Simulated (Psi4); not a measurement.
# C3H7B (SMILES C=CBC): CCSD/6-31G(d) (spherical functions)

What is the energy change on altering one bond length of C3H7B at CCSD/6-31G* (spherical functions)? 

Program for the calculation: Psi4 1.11.

1 further run of the same task is left out (set aside as unsound or not needed).

## Step 1: Starting point

C3H7B has 11 atoms, charge 0, and is taken as a singlet. As SMILES, `C=CBC`. The shape is that of a PBE0-D4/def2-TZVP optimisation. This is one conformer, not always the lowest.

Bond lengths: C1–C2 1.337 Å, C2–B3 1.544 Å, B3–C4 1.560 Å, C1–H5 1.087 Å, C1–H6 1.087 Å, C2–H7 1.091 Å, B3–H8 1.203 Å, C4–H9 1.098 Å, C4–H10 1.090 Å, C4–H11 1.098 Å. Some angles: C1–C2–B3 121.1°, C2–B3–C4 121.9°, C1–C2–H7 117.6°, B3–C2–H7 121.2°, C2–C1–H5 123.0°, C2–C1–H6 120.6°, C2–B3–H8 116.7°, C4–B3–H8 121.5°, B3–C4–H9 109.7°, B3–C4–H10 115.5°.

## Step 2: A single-point energy at CCSD/6-31G(d) (spherical functions)

Contents of calc.dat:

```
memory 2.2 GB

molecule {
  0 1
  C     -1.811200     0.396800     0.970100
  C     -0.942800    -0.124700     0.097600
  B      0.556800     0.239600     0.148600
  C      1.587000    -0.368900    -0.853000
  H     -2.871700     0.158400     0.964800
  H     -1.475800     1.092700     1.734300
  H     -1.331100    -0.818800    -0.648500
  H      0.894500     1.017600     1.001800
  H      1.279900    -0.144300    -1.882900
  H      2.618100    -0.040700    -0.722200
  H      1.561700    -1.464800    -0.790200
  symmetry c1
}

set puream true
set e_convergence 1e-09
set d_convergence 1e-08
set scf_type pk
set num_frozen_docc 4

energy("ccsd/6-31G*")
print_variables()
```

Started as:

```sh
$ psi4 -i calc.dat -o calc.out -n 1
```

calc.out:

```text
[...]
  Running in c1 symmetry.
[...]
  Nuclear repulsion =   98.722250610762131
[...]
  Multiplicity = 1
[...]
  Nalpha       = 15
  Nbeta        = 15
[...]
    Number of basis functions: 70
[...]
   @RHF iter   1:  -142.24139152265414   -1.04375e+00   5.39115e-03 ADIIS/DIIS
[...]
   @RHF iter  12:  -142.33822289751581   -1.59162e-12   2.87766e-09 DIIS
[...]
    Orbital Energies [Eh]
    ---------------------
    Doubly Occupied:
       1A    -11.243273     2A    -11.201844     3A    -11.185574
       4A     -7.577606     5A     -1.034403     6A     -0.941585
       7A     -0.787157     8A     -0.668697     9A     -0.602536
      10A     -0.572614    11A     -0.538004    12A     -0.528143
      13A     -0.457697    14A     -0.443807    15A     -0.378427
[...]
  @RHF Final Energy:  -142.33822289751581
   => Energetics <=
    Nuclear Repulsion Energy =             98.7222506107621314
    One-Electron Energy =                -385.7982174712760752
    Two-Electron Energy =                 144.7377439629981666
    Total Energy =                       -142.3382228975158057
[...]
 Multipole Moments:
 ------------------------------------------------------------------------------------
     Multipole            Electronic (a.u.)      Nuclear  (a.u.)        Total (a.u.)
 ------------------------------------------------------------------------------------
 L = 1.  Multiply by 2.5417464519 to convert [e a0] to [Debye]
 Dipole X            :         -1.1465641            0.8485777           -0.2979864
 Dipole Y            :          0.4770799           -0.5481407           -0.0710608
 Dipole Z            :          0.8598194           -0.8643149           -0.0044955
 Magnitude           :                                                    0.3063751
[...]
      * MP2 total energy                      = -142.788287050946025
[...]
      * CCSD total energy                     = -142.837570637313519
[...]
```

Run time: 17 s. Hardware: 1 thread of Intel Xeon Platinum 8259CL at 2.50GHz (Skylake/Cascade Lake), shared host; peak memory 0.37 GiB.

## Step 3: The distorted shape, same level

Contents of run_ase.py:

```python
import numpy as np
from ase.calculators.psi4 import Psi4
from ase import Atoms

atoms = Atoms(['C', 'C', 'B', 'C', 'H', 'H', 'H', 'H', 'H', 'H', 'H'], positions=[
    [-1.765140, 0.363114, 1.124567],
    [-0.896740, -0.158386, 0.252067],
    [0.602860, 0.205914, 0.303067],
    [1.633060, -0.402586, -0.698533],
    [-2.825640, 0.124714, 1.119267],
    [-1.429740, 1.059014, 1.888767],
    [-1.285040, -0.852486, -0.494033],
    [0.940560, 0.983914, 1.156267],
    [1.279900, -0.144300, -1.882900],
    [2.664160, -0.074386, -0.567733],
    [1.607760, -1.498486, -0.635733],
])
calc = Psi4(atoms=atoms, method='ccsd', basis='6-31G*', memory='2200MB', num_threads=1, charge=0, multiplicity=1, label='calc')
calc.psi4.set_options({'puream': True, 'e_convergence': 1e-09, 'd_convergence': 1e-08, 'scf_type': 'pk', 'num_frozen_docc': 4})
atoms.calc = calc

print(f'energy: {atoms.get_potential_energy():.6f} eV')
```

Started as:

```sh
$ python run_ase.py
```

calc.dat:

```text
[...]
  Running in c1 symmetry.
[...]
  Nuclear repulsion =   98.188331170126943
[...]
  Multiplicity = 1
[...]
  Nalpha       = 15
  Nbeta        = 15
[...]
    Number of basis functions: 70
[...]
   @RHF iter   1:  -142.22563498478902   -1.12268e+00   5.33045e-03 DIIS/ADIIS
[...]
   @RHF iter  12:  -142.32437715324929   -2.35900e-12   3.35003e-09 DIIS
[...]
    Orbital Energies [Eh]
    ---------------------
    Doubly Occupied:
       1A    -11.243219     2A    -11.205305     3A    -11.201982
       4A     -7.579347     5A     -1.034369     6A     -0.929726
       7A     -0.786634     8A     -0.668402     9A     -0.602920
      10A     -0.571609    11A     -0.531649    12A     -0.510603
      13A     -0.458462    14A     -0.442296    15A     -0.378038
[...]
  @RHF Final Energy:  -142.32437715324929
   => Energetics <=
    Nuclear Repulsion Energy =             98.1883311701269434
    One-Electron Energy =                -384.7362937398570466
    Two-Electron Energy =                 144.2235854164808018
    Total Energy =                       -142.3243771532492872
[...]
 Multipole Moments:
 ------------------------------------------------------------------------------------
     Multipole            Electronic (a.u.)      Nuclear  (a.u.)        Total (a.u.)
 ------------------------------------------------------------------------------------
 L = 1.  Multiply by 2.5417464519 to convert [e a0] to [Debye]
 Dipole X            :         -1.0869382            0.8102135           -0.2767246
 Dipole Y            :          0.4330460           -0.5200830           -0.0870370
 Dipole Z            :          1.0432690           -0.9929732            0.0502959
 Magnitude           :                                                    0.2944175
[...]
      * MP2 total energy                      = -142.775961267048672
[...]
      * CCSD total energy                     = -142.826200303850840
```

The script printed:

```text
energy: -3886.498871 eV
```

It took 16 s on 1 thread of Intel Xeon Platinum 8259CL at 2.50GHz (Skylake/Cascade Lake), shared host; peak memory 0.38 GiB.

## Step 4: Results

Level: CCSD/6-31G* (spherical functions), 4 core orbitals frozen.

| quantity | value |
| --- | --- |
| first shape: total energy | -142.83757 Eh |
| first shape: HOMO energy (Hartree–Fock orbitals) | -10.30 eV |
| first shape: LUMO energy (Hartree–Fock orbitals) | 2.62 eV |
| first shape: HOMO–LUMO gap (Hartree–Fock orbitals) | 12.92 eV |
| first shape: correlation energy (4 core orbitals frozen) | -499.3 mEh |
| first shape: T1 diagnostic | 0.011 |
| distorted shape: total energy | -142.82620 Eh |
| distorted shape: HOMO energy (Hartree–Fock orbitals) | -10.29 eV |
| distorted shape: LUMO energy (Hartree–Fock orbitals) | 2.57 eV |
| distorted shape: HOMO–LUMO gap (Hartree–Fock orbitals) | 12.86 eV |
| distorted shape: correlation energy (4 core orbitals frozen) | -501.8 mEh |
| distorted shape: T1 diagnostic | 0.011 |
| energy change with the C4–H9 bond stretched from 1.098 to 1.263 Å | 0.309 eV |

In words: With the C4–H9 bond stretched from 1.098 to 1.263 Å the energy rises by 0.31 eV (7.1 kcal/mol). The first shape isn't relaxed at this level, so the change isn't measured from a minimum.
